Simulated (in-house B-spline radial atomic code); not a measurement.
**Cf²²⁺: excited configurations in jj coupling**

How much energy does it take to promote electrons of Cf²²⁺ to other shells? Each configuration is solved by itself and compared with the reference.

Program: in-house B-spline radial atomic code version 1. Level of theory: Dirac-Hartree-Fock, average of configuration, Fermi nucleus, basis-set limit. These are calculated values, not measurements, unless marked.

### Step 1. Starting point

```
element       : californium (Z = 98)
charge        : +22
electrons     : 76
configuration : 1s2 2s2 2p6 3s2 3p6 3d10 4s2 4p6 4d10 4f14 5s2 5p6 5d-4 5d+4
Hamiltonian   : Dirac-Coulomb
nucleus       : Fermi, rms radius 5.843 fm
```

In configurations, a minus sign after the shell means j = l − 1/2 and a plus sign j = l + 1/2; the count of electrons follows.

Input settings:

```ini
Z = 98
electrons = 76.0
configuration = 1s2 2s2 2p6 3s2 3p6 3d10 4s2 4p6 4d10 4f14 5s2 5p6 5d-4 5d+4
hamiltonian = dirac
method = hf
spin_polarised = False
nucleus = fermi
rms_radius = 5.843482606682491
mass_number = 251
atomic_mass = 251.079587171
speed_of_light = 137.035999084
```

From the earlier run of the reference: total energy -32894.995823 hartree. Levels, eight at most:

```tsv
orbital	occupation	energy (eV)	<r> (bohr)
4d5/2	6	-1464.08	0.3267
4f5/2	6	-1067.60	0.3097
4f7/2	8	-1050.41	0.3147
5s1/2	2	-918.60	0.5789
5p1/2	2	-837.77	0.5933
5p3/2	4	-740.32	0.6558
5d3/2	4	-615.20	0.6941
5d5/2	4	-599.09	0.7129
```

### Step 2. 1s2 2s2 2p6 3s2 3p6 3d10 4s2 4p6 4d-3 4d+6 4f14 5s2 5p6 5d-4 5d+4 9f-1

Settings: those of step 1 with these lines changed.

```diff
@@ -2,3 +2,3 @@
 electrons = 76.0
-configuration = 1s2 2s2 2p6 3s2 3p6 3d10 4s2 4p6 4d10 4f14 5s2 5p6 5d-4 5d+4
+configuration = 1s2 2s2 2p6 3s2 3p6 3d10 4s2 4p6 4d-3 4d+6 4f14 5s2 5p6 5d-4 5d+4 9f-1
 hamiltonian = dirac
```

The program writes no log. Results of the run, from its result record (rounded, main fields):

```text
{
  "status": "converged",
  "scf [iteration, energy, orbital gradient]": [
    [1, -32757.9567306, 3.24],
    [2, -32830.1579067, 1.59],
    [3, -32842.0416119, 0.448],
    [4, -32843.1131689, 0.14],
    [5, -32843.2023295, 0.0558],
    [6, -32843.2196652, 0.00332],
    [7, -32843.2196865, 0.000228],
    [8, -32843.2196867, 1.15e-05],
    [9, -32843.2196867, 4.1e-07]
  ],
  "energy [hartree]": {"total": -32843.2196867, "kinetic": 41710.4065707, "nuclear": -84582.7220182, "coulomb": 10526.2270067, "exact_exchange": -497.131245788},
  "breit [hartree]": {"gaunt": 52.90693, "retardation": -5.529556, "frequency_dependence": -1.369989},
  "qed [hartree]": {"self_energy": 44.86168, "uehling": -12.38783, "wichmann_kroll": 0.7056413},
  "recoil [hartree]": 0.03963639,
  "total_with_corrections [hartree]": -32763.9931641,
  "orbitals [hartree, bohr; first row names the columns]": [
    ["name", "occ", "eps", "<r>"],
    ["1s1/2", 2.0, -5018.5731, 0.0124],
    ["2s1/2", 2.0, -985.31566, 0.051143],
    ["2p1/2", 2.0, -952.08257, 0.041061],
    ["2p3/2", 4.0, -758.3831, 0.052104],
    ["3s1/2", 2.0, -272.69831, 0.13341],
    ["3p1/2", 2.0, -257.54462, 0.12493],
    ["3p3/2", 4.0, -211.69505, 0.14457],
    ["3d3/2", 4.0, -188.19215, 0.1245],
    ["3d5/2", 6.0, -179.36322, 0.13006],
    ["4s1/2", 2.0, -88.599999, 0.28718],
    ["4p1/2", 2.0, -81.427305, 0.28436],
    ["4p3/2", 4.0, -68.983363, 0.32035],
    ["4d3/2", 3.0, -57.950493, 0.31567],
    ["4d5/2", 6.0, -55.646365, 0.32488],
    ["4f5/2", 6.0, -40.993508, 0.30701],
    ["4f7/2", 8.0, -40.49184, 0.31187],
    ["5s1/2", 2.0, -35.043743, 0.57336],
    ["5p1/2", 2.0, -32.036442, 0.58698],
    ["5p3/2", 4.0, -28.364588, 0.64772],
    ["5d3/2", 4.0, -23.68978, 0.68172],
    ["5d5/2", 4.0, -23.099535, 0.70087],
    ["9f5/2", 1.0, -4.0454071, 4.0208]
  ],
  "sum_r [bohr^k]": {"-1": 863.3355, "1": 26.91149, "2": 29.66223},
  "energy_minus_base [hartree]": 51.7761364,
  "energy_minus_base_with_corrections [hartree]": 51.7051362
}
```

Wall time 2.2 s (1 thread, shared host).

energy_minus_base is the energy less that of the reference run.

### Step 3. Run with 1s2 2s2 2p6 3s2 3p6 3d10 4s2 4p6 4d10 4f14 5s2 5p6 5d-4 5d+3 7g-1

Settings: those of step 2 with these lines changed.

```diff
@@ -2,3 +2,3 @@
 electrons = 76.0
-configuration = 1s2 2s2 2p6 3s2 3p6 3d10 4s2 4p6 4d-3 4d+6 4f14 5s2 5p6 5d-4 5d+4 9f-1
+configuration = 1s2 2s2 2p6 3s2 3p6 3d10 4s2 4p6 4d10 4f14 5s2 5p6 5d-4 5d+3 7g-1
 hamiltonian = dirac
```

From the record:

```text
{
  "status": "converged",
  "scf [iteration, energy, orbital gradient]": [
    [1, -32800.3572315, 3.11],
    [2, -32866.6085298, 1.47],
    [3, -32877.8612274, 0.417],
    [4, -32878.8434557, 0.121],
    [5, -32878.922262, 0.0497],
    [6, -32878.9382452, 0.00314],
    [7, -32878.9382804, 0.000277],
    [8, -32878.9382807, 1.04e-05],
    [9, -32878.9382807, 3.13e-07]
  ],
  "energy [hartree]": {"total": -32878.9382807, "kinetic": 41748.4405753, "nuclear": -84733.5181925, "coulomb": 10607.5592001, "exact_exchange": -501.419863618},
  "breit [hartree]": {"gaunt": 52.98291, "retardation": -5.536723, "frequency_dependence": -1.368248},
  "qed [hartree]": {"self_energy": 44.85189, "uehling": -12.38599, "wichmann_kroll": 0.7055375},
  "recoil [hartree]": 0.03961603,
  "total_with_corrections [hartree]": -32799.6492881,
  "orbitals [hartree, bohr; first row names the columns]": [
    ["name", "occ", "eps", "<r>"],
    ["1s1/2", 2.0, -5017.0042, 0.0124],
    ["2s1/2", 2.0, -983.78542, 0.051146],
    ["2p1/2", 2.0, -950.57696, 0.041065],
    ["2p3/2", 4.0, -756.83265, 0.052109],
    ["3s1/2", 2.0, -271.35699, 0.13345],
    ["3p1/2", 2.0, -256.20333, 0.12497],
    ["3p3/2", 4.0, -210.3644, 0.14463],
    ["3d3/2", 4.0, -186.89913, 0.12441],
    ["3d5/2", 6.0, -177.98845, 0.13014],
    ["4s1/2", 2.0, -87.591165, 0.28782],
    ["4p1/2", 2.0, -80.591428, 0.28508],
    ["4p3/2", 4.0, -68.011338, 0.32138],
    ["4d3/2", 4.0, -56.970628, 0.31531],
    ["4d5/2", 6.0, -54.634689, 0.32644],
    ["4f5/2", 6.0, -40.092677, 0.30931],
    ["4f7/2", 8.0, -39.447381, 0.31417],
    ["5s1/2", 2.0, -34.471265, 0.57686],
    ["5p1/2", 2.0, -31.518944, 0.59099],
    ["5p3/2", 4.0, -27.832717, 0.6526],
    ["5d3/2", 4.0, -23.285006, 0.68915],
    ["5d5/2", 3.0, -22.672173, 0.70761],
    ["7g7/2", 1.0, -5.9255961, 2.4464]
  ],
  "sum_r [bohr^k]": {"-1": 864.8742, "1": 25.08393, "2": 18.09074},
  "energy_minus_base [hartree]": 16.0575424,
  "energy_minus_base_with_corrections [hartree]": 16.0490121
}
```

It took 1.3 s on 1 thread, shared host.

### Step 4. Configuration 1s2 2s2 2p6 3s2 3p6 3d10 4s2 4p6 4d10 4f14 5s2 5p-2 5p+3 5d-3 5d+5 5g-1

Settings: those of step 3 with these lines changed.

```diff
@@ -2,3 +2,3 @@
 electrons = 76.0
-configuration = 1s2 2s2 2p6 3s2 3p6 3d10 4s2 4p6 4d10 4f14 5s2 5p6 5d-4 5d+3 7g-1
+configuration = 1s2 2s2 2p6 3s2 3p6 3d10 4s2 4p6 4d10 4f14 5s2 5p-2 5p+3 5d-3 5d+5 5g-1
 hamiltonian = dirac
```

From the record:

```text
{
  "status": "converged",
  "scf [iteration, energy, orbital gradient]": [
    [1, -32800.2933419, 3.14],
    [2, -32865.2846377, 1.59],
    [3, -32877.8846124, 0.444],
    [4, -32878.909805, 0.124],
    [5, -32878.9860301, 0.0512],
    [6, -32879.0024575, 0.00292],
    [7, -32879.0024861, 0.000251],
    [8, -32879.0024864, 6.49e-06],
    [9, -32879.0024864, 1.17e-07]
  ],
  "energy [hartree]": {"total": -32879.0024864, "kinetic": 41745.4970852, "nuclear": -84765.2890569, "coulomb": 10640.9760203, "exact_exchange": -500.186534966},
  "breit [hartree]": {"gaunt": 52.94611, "retardation": -5.531855, "frequency_dependence": -1.36413},
  "qed [hartree]": {"self_energy": 44.84677, "uehling": -12.38607, "wichmann_kroll": 0.7055347},
  "recoil [hartree]": 0.03961302,
  "total_with_corrections [hartree]": -32799.7465181,
  "orbitals [hartree, bohr; first row names the columns]": [
    ["name", "occ", "eps", "<r>"],
    ["1s1/2", 2.0, -5016.6608, 0.0124],
    ["2s1/2", 2.0, -983.36937, 0.051145],
    ["2p1/2", 2.0, -950.16132, 0.041063],
    ["2p3/2", 4.0, -756.42354, 0.052109],
    ["3s1/2", 2.0, -270.90235, 0.13344],
    ["3p1/2", 2.0, -255.75078, 0.12497],
    ["3p3/2", 4.0, -209.9061, 0.14464],
    ["3d3/2", 4.0, -186.42963, 0.12442],
    ["3d5/2", 6.0, -177.55432, 0.13012],
    ["4s1/2", 2.0, -87.110647, 0.28783],
    ["4p1/2", 2.0, -80.104031, 0.28511],
    ["4p3/2", 4.0, -67.525898, 0.32171],
    ["4d3/2", 4.0, -56.470096, 0.31576],
    ["4d5/2", 6.0, -54.190609, 0.32625],
    ["4f5/2", 6.0, -39.617356, 0.30926],
    ["4f7/2", 8.0, -38.987012, 0.31412],
    ["5s1/2", 2.0, -33.900484, 0.57705],
    ["5p1/2", 2.0, -30.910143, 0.59107],
    ["5p3/2", 3.0, -27.468476, 0.65326],
    ["5d3/2", 3.0, -22.804427, 0.69075],
    ["5d5/2", 5.0, -22.149383, 0.71013],
    ["5g7/2", 1.0, -11.816628, 0.94535]
  ],
  "sum_r [bohr^k]": {"-1": 865.1984, "1": 23.67754, "2": 12.40614},
  "energy_minus_base [hartree]": 15.9933367,
  "energy_minus_base_with_corrections [hartree]": 15.9517822
}
```

Run time: 1.2 s. Hardware: 1 thread, shared host.

### Step 5. 1s2 2s2 2p6 3s2 3p6 3d10 4s2 4p6 4d10 4f14 5s2 5p6 5d-3 5d+4 8s1

Settings: those of step 4 with these lines changed.

```diff
@@ -2,3 +2,3 @@
 electrons = 76.0
-configuration = 1s2 2s2 2p6 3s2 3p6 3d10 4s2 4p6 4d10 4f14 5s2 5p-2 5p+3 5d-3 5d+5 5g-1
+configuration = 1s2 2s2 2p6 3s2 3p6 3d10 4s2 4p6 4d10 4f14 5s2 5p6 5d-3 5d+4 8s1
 hamiltonian = dirac
```

From the record:

```text
{
  "status": "converged",
  "scf [iteration, energy, orbital gradient]": [
    [1, -32801.5733997, 3.12],
    [2, -32867.4492367, 1.54],
    [3, -32878.7498926, 0.441],
    [4, -32879.727332, 0.123],
    [5, -32879.8049419, 0.0523],
    [6, -32879.8208314, 0.00302],
    [7, -32879.8208612, 0.000236],
    [8, -32879.8208614, 9.83e-06],
    [9, -32879.8208614, 3.48e-07]
  ],
  "energy [hartree]": {"total": -32879.8208614, "kinetic": 41749.5393582, "nuclear": -84733.0266163, "coulomb": 10604.5175328, "exact_exchange": -500.851136147},
  "breit [hartree]": {"gaunt": 52.97999, "retardation": -5.537425, "frequency_dependence": -1.368626},
  "qed [hartree]": {"self_energy": 44.85858, "uehling": -12.38753, "wichmann_kroll": 0.7056192},
  "recoil [hartree]": 0.03961973,
  "total_with_corrections [hartree]": -32800.5306296,
  "orbitals [hartree, bohr; first row names the columns]": [
    ["name", "occ", "eps", "<r>"],
    ["1s1/2", 2.0, -5017.0282, 0.0124],
    ["2s1/2", 2.0, -983.81582, 0.051146],
    ["2p1/2", 2.0, -950.59089, 0.041065],
    ["2p3/2", 4.0, -756.87118, 0.052109],
    ["3s1/2", 2.0, -271.39158, 0.13345],
    ["3p1/2", 2.0, -256.231, 0.12497],
    ["3p3/2", 4.0, -210.40067, 0.14463],
    ["3d3/2", 4.0, -186.91325, 0.12443],
    ["3d5/2", 6.0, -178.0314, 0.13013],
    ["4s1/2", 2.0, -87.636127, 0.2878],
    ["4p1/2", 2.0, -80.616355, 0.28512],
    ["4p3/2", 4.0, -68.059442, 0.32136],
    ["4d3/2", 4.0, -56.979753, 0.31577],
    ["4d5/2", 6.0, -54.695495, 0.32639],
    ["4f5/2", 6.0, -40.118292, 0.3092],
    ["4f7/2", 8.0, -39.495782, 0.31421],
    ["5s1/2", 2.0, -34.502391, 0.57658],
    ["5p1/2", 2.0, -31.441102, 0.59033],
    ["5p3/2", 4.0, -27.910657, 0.6523],
    ["5d3/2", 3.0, -23.290691, 0.68835],
    ["5d5/2", 4.0, -22.700591, 0.70704],
    ["8s1/2", 1.0, -7.3958699, 2.352]
  ],
  "sum_r [bohr^k]": {"-1": 864.8693, "1": 25.00141, "2": 17.40395},
  "energy_minus_base [hartree]": 15.1749617,
  "energy_minus_base_with_corrections [hartree]": 15.1676707
}
```

Wall time 1.2 s (1 thread, shared host).

### Step 6. Energies above the reference

| net move | configuration | energy above the reference (eV) | with Breit, QED, recoil (eV) | largest <r> (bohr) |
| --- | --- | --- | --- | --- |
| 5d3/2 → 8s | 1s2 2s2 2p6 3s2 3p6 3d10 4s2 4p6 4d10 4f14 5s2 5p6 5d-3 5d+4 8s1 | 412.93 | 412.73 | 2.35 |
| 5d3/2, 5p3/2 → 5d5/2, 5g7/2 | 1s2 2s2 2p6 3s2 3p6 3d10 4s2 4p6 4d10 4f14 5s2 5p-2 5p+3 5d-3 5d+5 5g-1 | 435.20 | 434.07 | 0.945 |
| 5d5/2 → 7g7/2 | 1s2 2s2 2p6 3s2 3p6 3d10 4s2 4p6 4d10 4f14 5s2 5p6 5d-4 5d+3 7g-1 | 436.95 | 436.72 | 2.45 |
| 4d3/2 → 9f5/2 | 1s2 2s2 2p6 3s2 3p6 3d10 4s2 4p6 4d-3 4d+6 4f14 5s2 5p6 5d-4 5d+4 9f-1 | 1408.90 | 1406.97 | 4.02 |

**Reading.** The energies run from 412.93 eV (5d3/2 → 8s) to 1408.90 eV (4d3/2 → 9f5/2). 1 of them lies more than 2 % above the ionisation threshold that Koopmans' theorem gives (599.09 eV), where such states can decay by emitting an electron. These are averages over configurations, without correlation, not spectroscopic levels.
